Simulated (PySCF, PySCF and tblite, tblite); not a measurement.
**C₇H₈OS₂: conformers and averaged spectra**

Which conformers does C₇H₈OS₂ (`C[S@](=O)c1cccc(S)c1`) populate, and what do their averaged NMR parameters look like?

Computed with tblite 0.8.0 (tight binding) and PySCF 2.14.0 (DFT, with response routines of our own); each step states its level. Atoms count from 0 throughout.

## (1) The molecule as given

18 atoms, charge 0, multiplicity 1; geometry from: MMFF94s geometry.

Bonds of the start (Å): C0–H10 1.08, C0–H11 1.09, C0–H12 1.09, C0–S1 1.81, C3–C4 1.39, C3–C9 1.40, C4–C5 1.40, C4–H13 1.09, C5–C6 1.39, C5–H14 1.10, C6–C7 1.40, C6–H15 1.09, C7–C9 1.39, C7–S8 1.79, C9–H17 1.09, S1–C3 1.81, S1–O2 1.51, S8–H16 1.34.

## (2) GFN2-xTB relaxation, conformer 1

Job settings and geometry (Å):

```
{"job": {"xc": "GFN2-xTB", "basis": "xTB", "kind": "relax"}, "charge": 0, "multiplicity": 1}
C      2.741000    -0.011600    -0.937900
S      2.104900    -0.616700     0.640400
O      2.053300    -2.121300     0.557300
C      0.408100    -0.030600     0.451700
C      0.111000     1.307500     0.700100
C     -1.200800     1.771700     0.546100
C     -2.211000     0.892500     0.175400
C     -1.921500    -0.456500    -0.036700
S     -3.232500    -1.571500    -0.515400
C     -0.619600    -0.922200     0.102100
H      3.762000    -0.347700    -1.057400
H      2.705500     1.080300    -0.944200
H      2.122200    -0.404000    -1.746100
H      0.895900     2.005800     0.987100
H     -1.430400     2.828400     0.729100
H     -3.230400     1.264100     0.081900
H     -2.684500    -2.687300    -0.028100
H     -0.381900    -1.974600    -0.077600
```

The run is started by

```sh
$ OMP_NUM_THREADS=1 python ens_run.py task.json out
```

The driver reads the study from task.json and runs its stages one after another.

What it wrote:

```text
step      E/eV     max force
  0    -804.92742    2.422
  1    -805.02398    0.961
  2    -805.04232    0.325
  3    -805.05231    0.180
  4    -805.05586    0.175
  5    -805.05999    0.146
  6    -805.06263    0.112
  7    -805.06543    0.111
  8    -805.06792    0.112
  9    -805.07038    0.116
 10    -805.07226    0.110
 11    -805.07368    0.109
 12    -805.07502    0.102
 13    -805.07665    0.101
 14    -805.07854    0.113
 15    -805.08049    0.127
 16    -805.08253    0.137
 17    -805.08482    0.125
 18    -805.08738    0.140
 19    -805.08954    0.114
 20    -805.09086    0.087
 21    -805.09169    0.084
 22    -805.09245    0.072
 23    -805.09325    0.084
 24    -805.09403    0.089
 25    -805.09472    0.097
 26    -805.09538    0.083
 27    -805.09604    0.067
 28    -805.09649    0.055
 29    -805.09686    0.043
 30    -805.09715    0.041
 31    -805.09744    0.053
 32    -805.09773    0.056
 33    -805.09796    0.041
 34    -805.09813    0.028
 35    -805.09813    0.028
 36    -805.09822    0.025
 37    -805.09843    0.022
 38    -805.09849    0.026
 39    -805.09863    0.025
 40    -805.09871    0.028
 41    -805.09881    0.023
 42    -805.09888    0.035
 43    -805.09897    0.034
 44    -805.09904    0.019
 45    -805.09911    0.019
 46    -805.09916    0.016
 47    -805.09921    0.018
 48    -805.09924    0.015
 49    -805.09928    0.013
 50    -805.09932    0.014
 51    -805.09934    0.013
 52    -805.09937    0.010
 53    -805.09939    0.012
 54    -805.09941    0.014
 55    -805.09944    0.016
 56    -805.09947    0.011
 57    -805.09949    0.012
 58    -805.09950    0.013
 59    -805.09952    0.017
 60    -805.09954    0.013
 61    -805.09957    0.011
 62    -805.09959    0.011
 63    -805.09961    0.015
 64    -805.09963    0.015
 65    -805.09964    0.009
 66    -805.09966    0.010
 67    -805.09967    0.014
 68    -805.09970    0.020
 69    -805.09972    0.020
 70    -805.09975    0.013
 71    -805.09976    0.013
 72    -805.09978    0.015
 73    -805.09980    0.018
 74    -805.09982    0.015
 75    -805.09983    0.008
 76    -805.09984    0.006
 77    -805.09984    0.008
 78    -805.09985    0.013
 79    -805.09987    0.014
 80    -805.09988    0.011
 81    -805.09989    0.008
 82    -805.09991    0.010
 83    -805.09992    0.011
 84    -805.09993    0.010
 85    -805.09994    0.007
 86    -805.09995    0.009
 87    -805.09996    0.009
 88    -805.09998    0.012
 89    -805.09999    0.009
 90    -805.10000    0.005
 91    -805.10000    0.006
 92    -805.10002    0.011
 93    -805.10003    0.014
 94    -805.10004    0.009
 95    -805.10004    0.007
 96    -805.10005    0.007
 97    -805.10005    0.010
 98    -805.10006    0.014
 99    -805.10008    0.014
100    -805.10009    0.008
101    -805.10009    0.005
102    -805.10010    0.005
103    -805.10010    0.005
104    -805.10011    0.004
105    -805.10011    0.004
106    -805.10011    0.005
107    -805.10012    0.007
108    -805.10012    0.006
109    -805.10013    0.005
```

Gain 0.173 eV; displacement 0.13 Å root mean square.

GFN2-xTB relaxation, conformer 2:

Job settings and geometry (Å):

```
{"job": {"xc": "GFN2-xTB", "basis": "xTB", "kind": "relax"}, "charge": 0, "multiplicity": 1}
C     -2.759900     0.382300     1.063100
S     -2.211400     0.386100    -0.668000
O     -2.762200    -0.851700    -1.304200
C     -0.468400     0.021700    -0.334000
C      0.052400    -1.264000    -0.550800
C      1.391900    -1.531700    -0.298400
C      2.228700    -0.519400     0.190000
C      1.726600     0.765200     0.418700
S      2.771500     2.052300     1.044300
C      0.367800     1.024500     0.160800
H     -2.510600    -0.562200     1.544200
H     -3.858200     0.502900     1.073700
H     -2.316800     1.221600     1.610200
H     -0.581300    -2.055400    -0.947000
H      1.791100    -2.518800    -0.471600
H      3.268100    -0.750600     0.411800
H      3.885400     1.684300     0.406900
H     -0.023700     2.019200     0.327100
```

What it wrote:

```text
step      E/eV     max force
  0    -804.91568    1.842
  1    -804.99864    0.773
  2    -805.01318    0.242
  3    -805.02013    0.195
  4    -805.02474    0.185
  5    -805.02837    0.143
  6    -805.03137    0.151
  7    -805.03429    0.147
  8    -805.03698    0.157
  9    -805.03903    0.133
 10    -805.04051    0.096
 11    -805.04190    0.100
 12    -805.04364    0.127
 13    -805.04595    0.148
 14    -805.04861    0.138
 15    -805.05105    0.126
 16    -805.05306    0.131
 17    -805.05481    0.123
 18    -805.05676    0.116
 19    -805.05897    0.130
 20    -805.06114    0.136
 21    -805.06305    0.143
 22    -805.06465    0.120
 23    -805.06555    0.142
 24    -805.06679    0.095
 25    -805.06765    0.082
 26    -805.06877    0.083
 27    -805.06970    0.094
 28    -805.07109    0.091
 29    -805.07221    0.076
 30    -805.07323    0.084
 31    -805.07422    0.108
 32    -805.07523    0.102
 33    -805.07609    0.065
 34    -805.07659    0.091
 35    -805.07710    0.057
 36    -805.07751    0.055
 37    -805.07814    0.057
 38    -805.07843    0.048
 39    -805.07873    0.033
 40    -805.07873    0.033
 41    -805.07883    0.027
 42    -805.07908    0.028
 43    -805.07915    0.032
 44    -805.07933    0.027
 45    -805.07944    0.025
 46    -805.07955    0.020
 47    -805.07962    0.025
 48    -805.07969    0.021
 49    -805.07976    0.021
 50    -805.07982    0.022
 51    -805.07989    0.021
 52    -805.07995    0.020
 53    -805.07999    0.014
 54    -805.08003    0.017
 55    -805.08007    0.020
 56    -805.08014    0.025
 57    -805.08021    0.027
 58    -805.08029    0.025
 59    -805.08039    0.024
 60    -805.08048    0.032
 61    -805.08058    0.025
 62    -805.08065    0.023
 63    -805.08072    0.020
 64    -805.08079    0.033
 65    -805.08086    0.032
 66    -805.08092    0.017
 67    -805.08095    0.014
 68    -805.08098    0.018
 69    -805.08101    0.022
 70    -805.08103    0.017
 71    -805.08105    0.014
 72    -805.08107    0.012
 73    -805.08108    0.012
 74    -805.08110    0.011
 75    -805.08111    0.008
 76    -805.08112    0.008
 77    -805.08113    0.008
 78    -805.08114    0.007
 79    -805.08115    0.006
 80    -805.08115    0.006
 81    -805.08116    0.006
 82    -805.08116    0.008
 83    -805.08117    0.005
 84    -805.08117    0.004
 85    -805.08117    0.004
```

Relaxing gained 0.165 eV and moved the atoms by 0.17 Å on average (rms).

## (3) GFN2-xTB relaxation, conformer 3

Job settings and geometry (Å):

```
{"job": {"xc": "GFN2-xTB", "basis": "xTB", "kind": "relax"}, "charge": 0, "multiplicity": 1}
C     -2.716500     0.439900     0.453600
S     -2.040100    -0.114000    -1.133400
O     -2.505500    -1.527500    -1.338500
C     -0.316900    -0.250200    -0.588100
C      0.253400    -1.509300    -0.312300
C      1.579600    -1.601500     0.087300
C      2.351800    -0.441400     0.235200
C      1.797400     0.813600    -0.016000
S      2.789800     2.270800     0.160200
C      0.455000     0.898800    -0.432000
H     -2.335600     1.431000     0.696400
H     -2.479300    -0.270400     1.248700
H     -3.816600     0.504800     0.364000
H     -0.328600    -2.417000    -0.443300
H      2.021200    -2.566800     0.288900
H      3.386100    -0.530800     0.566000
H      1.869900     3.009500     0.812400
H      0.026200     1.866600    -0.661000
```

What it wrote:

```text
step      E/eV     max force
  0    -804.86511    2.136
  1    -804.96331    0.822
  2    -804.97808    0.250
  3    -804.98453    0.193
  4    -804.98871    0.166
  5    -804.99209    0.131
  6    -804.99502    0.120
  7    -804.99812    0.142
  8    -805.00129    0.167
  9    -805.00397    0.150
 10    -805.00592    0.119
 11    -805.00763    0.129
 12    -805.00984    0.136
 13    -805.01320    0.197
 14    -805.01777    0.233
 15    -805.02299    0.228
 16    -805.02869    0.213
 17    -805.03329    0.201
 18    -805.03736    0.177
 19    -805.04034    0.209
 20    -805.04258    0.186
 21    -805.04492    0.120
 22    -805.04665    0.097
 23    -805.04815    0.098
 24    -805.05020    0.115
 25    -805.05245    0.108
 26    -805.05466    0.120
 27    -805.05661    0.133
 28    -805.05815    0.138
 29    -805.06028    0.117
 30    -805.06215    0.072
 31    -805.06345    0.078
 32    -805.06478    0.097
 33    -805.06627    0.115
 34    -805.06752    0.098
 35    -805.06838    0.066
 36    -805.06896    0.056
 37    -805.06947    0.064
 38    -805.06983    0.048
 39    -805.07005    0.030
 40    -805.07005    0.030
 41    -805.07014    0.023
 42    -805.07032    0.028
 43    -805.07037    0.027
 44    -805.07051    0.025
 45    -805.07061    0.026
 46    -805.07074    0.033
 47    -805.07084    0.026
 48    -805.07093    0.019
 49    -805.07100    0.021
 50    -805.07108    0.029
 51    -805.07117    0.024
 52    -805.07125    0.025
 53    -805.07133    0.021
 54    -805.07139    0.019
 55    -805.07146    0.019
 56    -805.07152    0.020
 57    -805.07158    0.020
 58    -805.07165    0.026
 59    -805.07173    0.027
 60    -805.07181    0.023
 61    -805.07188    0.023
 62    -805.07195    0.019
 63    -805.07203    0.025
 64    -805.07214    0.026
 65    -805.07225    0.031
 66    -805.07237    0.032
 67    -805.07248    0.030
 68    -805.07262    0.030
 69    -805.07280    0.049
 70    -805.07299    0.053
 71    -805.07317    0.036
 72    -805.07334    0.031
 73    -805.07349    0.025
 74    -805.07362    0.034
 75    -805.07373    0.027
 76    -805.07384    0.026
 77    -805.07396    0.031
 78    -805.07409    0.028
 79    -805.07419    0.021
 80    -805.07425    0.015
 81    -805.07429    0.014
 82    -805.07433    0.017
 83    -805.07437    0.017
 84    -805.07442    0.015
 85    -805.07445    0.014
 86    -805.07448    0.016
 87    -805.07452    0.023
 88    -805.07457    0.022
 89    -805.07461    0.013
 90    -805.07464    0.014
 91    -805.07466    0.012
 92    -805.07468    0.015
 93    -805.07471    0.015
 94    -805.07473    0.009
 95    -805.07475    0.009
 96    -805.07476    0.009
 97    -805.07477    0.011
 98    -805.07478    0.011
 99    -805.07479    0.011
100    -805.07481    0.010
101    -805.07482    0.011
102    -805.07483    0.014
103    -805.07485    0.013
104    -805.07486    0.011
105    -805.07488    0.007
106    -805.07489    0.008
107    -805.07490    0.010
108    -805.07491    0.011
109    -805.07492    0.010
110    -805.07493    0.006
111    -805.07493    0.006
112    -805.07494    0.006
113    -805.07495    0.009
114    -805.07496    0.008
115    -805.07496    0.004
116    -805.07497    0.005
117    -805.07497    0.005
118    -805.07497    0.005
119    -805.07498    0.003
```

Gain 0.210 eV; displacement 0.24 Å root mean square.

**GFN2-xTB relaxation, conformer 4**

Job settings and geometry (Å):

```
{"job": {"xc": "GFN2-xTB", "basis": "xTB", "kind": "relax"}, "charge": 0, "multiplicity": 1}
C      2.894700    -0.186500    -0.470600
S      2.070200    -0.492500     1.109700
O      2.049900    -1.988300     1.316700
C      0.404800    -0.012900     0.606100
C      0.074400     1.334700     0.530500
C     -1.214900     1.720000     0.137700
C     -2.170000     0.754100    -0.154100
C     -1.844700    -0.602000    -0.055300
S     -3.069700    -1.852300    -0.412500
C     -0.568700    -0.989900     0.335400
H      2.852600     0.883000    -0.697300
H      2.387500    -0.754000    -1.260300
H      3.923100    -0.502400    -0.384200
H      0.814600     2.102400     0.753900
H     -1.470100     2.784000     0.077600
H     -3.173800     1.067900    -0.424800
H     -3.653700    -1.208600    -1.437400
H     -0.315000    -2.050300     0.416900
```

What it wrote:

```text
step      E/eV     max force
  0    -804.86266    2.534
  1    -804.96758    0.980
  2    -804.98497    0.313
  3    -804.99378    0.174
  4    -804.99703    0.150
  5    -805.00005    0.124
  6    -805.00226    0.121
  7    -805.00501    0.126
  8    -805.00825    0.155
  9    -805.01237    0.181
 10    -805.01658    0.165
 11    -805.02038    0.173
 12    -805.02396    0.167
 13    -805.02821    0.146
 14    -805.03325    0.193
 15    -805.03788    0.180
 16    -805.04160    0.157
 17    -805.04468    0.170
 18    -805.04746    0.151
 19    -805.04952    0.170
 20    -805.05138    0.119
 21    -805.05273    0.082
 22    -805.05380    0.081
 23    -805.05477    0.095
 24    -805.05612    0.087
 25    -805.05721    0.085
 26    -805.05823    0.093
 27    -805.05934    0.092
 28    -805.06063    0.102
 29    -805.06185    0.096
 30    -805.06296    0.073
 31    -805.06390    0.070
 32    -805.06480    0.086
 33    -805.06557    0.079
 34    -805.06619    0.049
 35    -805.06647    0.040
 36    -805.06647    0.040
 37    -805.06658    0.031
 38    -805.06678    0.024
 39    -805.06683    0.024
 40    -805.06694    0.021
 41    -805.06700    0.021
 42    -805.06706    0.019
 43    -805.06710    0.022
 44    -805.06714    0.018
 45    -805.06717    0.014
 46    -805.06720    0.012
 47    -805.06722    0.015
 48    -805.06724    0.014
 49    -805.06726    0.012
 50    -805.06729    0.012
 51    -805.06731    0.012
 52    -805.06733    0.012
 53    -805.06734    0.009
 54    -805.06735    0.009
 55    -805.06737    0.011
 56    -805.06739    0.012
 57    -805.06740    0.010
 58    -805.06741    0.011
 59    -805.06743    0.010
 60    -805.06744    0.012
 61    -805.06746    0.011
 62    -805.06748    0.013
 63    -805.06749    0.012
 64    -805.06751    0.014
 65    -805.06752    0.013
 66    -805.06753    0.009
 67    -805.06754    0.009
 68    -805.06755    0.013
 69    -805.06757    0.020
 70    -805.06759    0.020
 71    -805.06760    0.011
 72    -805.06761    0.007
 73    -805.06762    0.007
 74    -805.06763    0.009
 75    -805.06763    0.007
 76    -805.06764    0.004
 77    -805.06764    0.004
```

Gain 0.205 eV; displacement 0.17 Å root mean square.

## (4) Shieldings, conformer 1: PBE0/pcSseg-1

Job settings and geometry (Å):

```
{"job": {"xc": "PBE0", "basis": "pcSseg-1", "kind": "nmr", "pop": true}, "charge": 0, "multiplicity": 1}
C      2.643801    -0.031018    -0.953135
S      2.100328    -0.650334     0.706845
O      1.992467    -2.102914     0.574798
C      0.400716    -0.010941     0.502202
C      0.128410     1.332232     0.693570
C     -1.172616     1.781009     0.531203
C     -2.180352     0.896039     0.193142
C     -1.895022    -0.454641     0.020194
S     -3.211392    -1.552848    -0.400269
C     -0.593615    -0.910077     0.179334
H      3.665492    -0.362623    -1.106647
H      2.593560     1.051265    -0.951564
H      1.999188    -0.449346    -1.718210
H      0.919990     2.013673     0.965283
H     -1.405141     2.825697     0.671539
H     -3.194508     1.242454     0.066639
H     -2.470462    -2.659255    -0.409162
H     -0.329603    -1.952050     0.061983
```

What it wrote:

```text
coarse grid: 16896 points
cycle   1  E = -1142.1172227159  dE =  1.988e+00  |g| = 9.017e-01  |ddm| = 4.507e+00
cycle   2  E = -1141.4463321343  dE =  6.709e-01  |g| = 2.019e+00  |ddm| = 4.523e+00
cycle   3  E = -1142.2642781117  dE = -8.179e-01  |g| = 2.564e-01  |ddm| = 3.796e+00
cycle   4  E = -1142.2776317038  dE = -1.335e-02  |g| = 1.198e-01  |ddm| = 4.658e-01
cycle   5  E = -1142.2809337256  dE = -3.302e-03  |g| = 4.100e-02  |ddm| = 1.689e-01
cycle   6  E = -1142.2813654900  dE = -4.318e-04  |g| = 1.124e-02  |ddm| = 5.287e-02
cycle   7  E = -1142.2813987394  dE = -3.325e-05  |g| = 2.753e-03  |ddm| = 1.601e-02
cycle   8  E = -1142.2814004880  dE = -1.749e-06  |g| = 4.621e-04  |ddm| = 3.960e-03
final grid: 156136 points
cycle   9  E = -1142.3557383557  dE = -2.923e-05  |g| = 1.160e-02  |ddm| = 6.433e-02
cycle  10  E = -1142.3556890953  dE =  4.926e-05  |g| = 1.869e-02  |ddm| = 3.703e-02
cycle  11  E = -1142.3557682530  dE = -7.916e-05  |g| = 3.212e-03  |ddm| = 2.679e-02
cycle  12  E = -1142.3557702827  dE = -2.030e-06  |g| = 3.328e-04  |ddm| = 3.955e-03
cycle  13  E = -1142.3557703045  dE = -2.184e-08  |g| = 1.787e-04  |ddm| = 6.466e-04
cycle  14  E = -1142.3557703126  dE = -8.080e-09  |g| = 5.687e-05  |ddm| = 2.370e-04
cycle  15  E = -1142.3557703134  dE = -8.438e-10  |g| = 1.071e-05  |ddm| = 7.552e-05
converged SCF energy = -1142.3557703134

GIAO shielding tensors (ppm)
atom      isotropic    diamagn.    paramagn.     s11        s22        s33       span
  0 C      134.076     253.996    -119.921     98.979    122.636    180.612     81.634
  1 S      198.104    1053.128    -855.024     50.905    101.629    441.779    390.874
  2 O      296.867     398.602    -101.735     92.997    316.344    481.261    388.264
  3 C       25.773     267.331    -241.559    -47.994     -5.902    131.214    179.208
  4 C       64.023     252.691    -188.668    -33.664     46.853    178.882    212.546
  5 C       53.188     254.458    -201.270    -53.005     37.046    175.524    228.529
  6 C       55.669     250.707    -195.039    -46.229     44.348    168.886    215.115
  7 C       40.541     263.316    -222.776    -50.955     19.901    152.675    203.630
  8 S      498.405    1054.082    -555.677    307.764    390.170    797.281    489.517
  9 C       61.667     250.954    -189.287    -37.588     48.262    174.328    211.916
 10 H       29.050      28.452       0.598     25.850     26.367     34.931      9.081
 11 H       29.967      31.567      -1.599     25.744     29.224     34.934      9.190
 12 H       29.420      32.006      -2.586     26.216     29.239     32.804      6.588
 13 H       24.866      32.727      -7.861     21.233     24.452     28.911      7.678
 14 H       24.229      30.129      -5.899     20.615     25.340     26.733      6.119
 15 H       24.300      30.857      -6.558     19.943     23.944     29.012      9.069
 16 H       27.648      29.167      -1.519     20.150     27.539     35.255     15.105
 17 H       23.764      35.089     -11.325     18.425     21.480     31.387     12.962
```

It took 55 s on 1 thread of AMD EPYC 7B13, shared host; peak memory 1.1 GiB.

Key values: HOMO -6.61 eV, LUMO -0.91 eV; dipole 3.24 D.

The fields below are evaluated on a grid from the run's orbitals.

Frontier orbitals at PBE0/pcSseg-1, with the share of their density that lies nearest to each atom:

| orbital | energy (eV) | lies on |
| --- | --- | --- |
| HOMO | -6.61 | S8 37 %; C4 13 %; C6, C7 about 9 % each |
| LUMO | -0.91 | C3, C6 about 21 % each; C4, C7, C9 about 8 % each; C5 6 % |

ELF in a plane through or near 6 of the atoms.

Values, 10 rows by 14 columns:
```
0.00 0.00 0.00 0.00 0.00 0.00 0.00 0.00 0.00 0.00 0.00 0.00 0.00 0.00
0.00 0.00 0.00 0.00 0.00 0.00 0.00 0.00 0.00 0.10 0.01 0.00 0.00 0.00
0.00 0.00 0.00 0.00 0.05 0.09 0.00 0.21 0.05 0.99 0.62 0.29 0.04 0.00
0.00 0.00 0.00 0.01 0.41 0.55 0.06 1.00 0.22 0.48 0.33 0.94 0.49 0.00
0.00 0.00 0.70 0.41 0.43 0.30 0.28 0.31 0.91 0.31 0.47 0.52 0.14 0.00
0.00 0.00 0.68 0.59 0.74 0.28 0.60 0.49 0.13 0.87 0.41 0.05 0.00 0.00
0.00 0.00 0.01 0.13 0.50 0.02 0.55 0.51 0.29 0.79 0.82 0.74 0.00 0.00
0.00 0.00 0.00 0.00 0.00 0.33 0.93 0.15 0.92 0.93 0.01 0.00 0.00 0.00
0.00 0.00 0.00 0.00 0.00 0.00 0.01 0.00 0.84 0.90 0.01 0.00 0.00 0.00
0.00 0.00 0.00 0.00 0.00 0.00 0.00 0.00 0.00 0.00 0.00 0.00 0.00 0.00
```
The map spans 12.8 Å across and 10.9 Å up, centred on the molecule. Atoms in the plane (x, y in Å): C5 (1.3, -1.8), C6 (2.2, -0.8), C7 (1.9, 0.6), C9 (0.6, 0.9), H14 (1.6, -2.8), H17 (0.2, 1.9).

On the surface of density 0.002 e/bohr³ the electrostatic potential runs from -1.87 V near O2 to 1.37 V near H16.

(Continued in part 2 of 3.)
